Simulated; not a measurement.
# Ti3Si8Mo: the cost of one run

Program: an electronic-structure code. Level of theory: DFT PBE, scalar-relativistic, plane waves, PAW. These are calculated values, not measurements.

## Step 1: Starting point

The structure is tetragonal, space group P4/mmm (No. 123). Conventional cell: a = 4.717 Å, b = 4.717 Å, c = 8.194 Å, α = 90.00°, β = 90.00°, γ = 90.00°. Ti (site symmetry 4/mmm) is surrounded by 10 Si at 2.73 Å. Around Ti (site symmetry mmm) lie 10 Si at 2.73 Å. Si (site symmetry 4mm) is surrounded by 5 Si at 2.72 to 2.74 Å and 5 Ti at 2.73 Å. Si (site symmetry 2mm) is surrounded by 5 Si at 2.72 to 2.74 Å and 3 Ti at 2.73 Å and 2 Mo at 2.73 Å. Si (site symmetry 4mm) has 5 Si at 2.72 to 2.74 Å and 4 Ti at 2.73 Å and 1 Mo at 2.73 Å as nearest neighbours. Around Mo (site symmetry 4/mmm) lie 10 Si at 2.73 Å.

As a file:

```
CELL_PARAMETERS angstrom
4.71739 0.00000 0.00000
0.00000 4.71739 0.00000
0.00000 0.00000 8.19435
ATOMIC_POSITIONS crystal
Ti 0.00000 0.00000 0.00000
Ti 0.00000 0.50000 0.50000
Ti 0.50000 0.00000 0.50000
Si 0.00000 0.00000 0.33300
Si 0.00000 0.50000 0.83300
Si 0.50000 0.00000 0.83300
Si 0.50000 0.50000 0.33300
Si 0.00000 0.00000 0.66700
Si 0.00000 0.50000 0.16700
Si 0.50000 0.00000 0.16700
Si 0.50000 0.50000 0.66700
Mo 0.50000 0.50000 0.00000
```

The start is an ordering of an alloy on its end members' structure types: elements ordered on the sites of the Si2Mo type, Ti/Mo on Mo (P4/mmm, No. 123).

## Step 2: A first look at the guess

The input, input.yaml:

```yaml
crystal:
  lattice:
    - [4.71738641, 0.0, 0.0]
    - [0.0, 4.71738641, 0.0]
    - [0.0, 0.0, 8.19434545]
  atoms:
    - { symbol: Ti, position: [0.0, 0.0, 0.0] }
    - { symbol: Ti, position: [0.0, 0.5, 0.5] }
    - { symbol: Ti, position: [0.5, 0.0, 0.5] }
    - { symbol: Si, position: [0.0, 0.0, 0.333] }
    - { symbol: Si, position: [0.0, 0.5, 0.833] }
    - { symbol: Si, position: [0.5, 0.0, 0.833] }
    - { symbol: Si, position: [0.5, 0.5, 0.333] }
    - { symbol: Si, position: [0.0, 0.0, 0.667] }
    - { symbol: Si, position: [0.0, 0.5, 0.167] }
    - { symbol: Si, position: [0.5, 0.0, 0.167] }
    - { symbol: Si, position: [0.5, 0.5, 0.667] }
    - { symbol: Mo, position: [0.5, 0.5, 0.0] }
basis:
  ecutwfc: 420
kpoints:
  mp_grid: { grid: [4, 4, 2] }
hamiltonian:
  xc: pbe
scf:
  occupations: { method: gaussian, width: 0.1 }
  lower_state_search: "off"
output:
  forces: true
  stress: true
  eigenvalues: true
```

On the command line:

```sh
$ dft run input.yaml --threads 1 --pin off --max-ram 2560MiB --backend cpu --events-out ev --progress --plain --runs-dir out
```

Q: Estimate wall time and peak memory on 1 thread of Intel Xeon at 2.70GHz, shared host.

About 13 s, with a peak of 0.49 GiB.
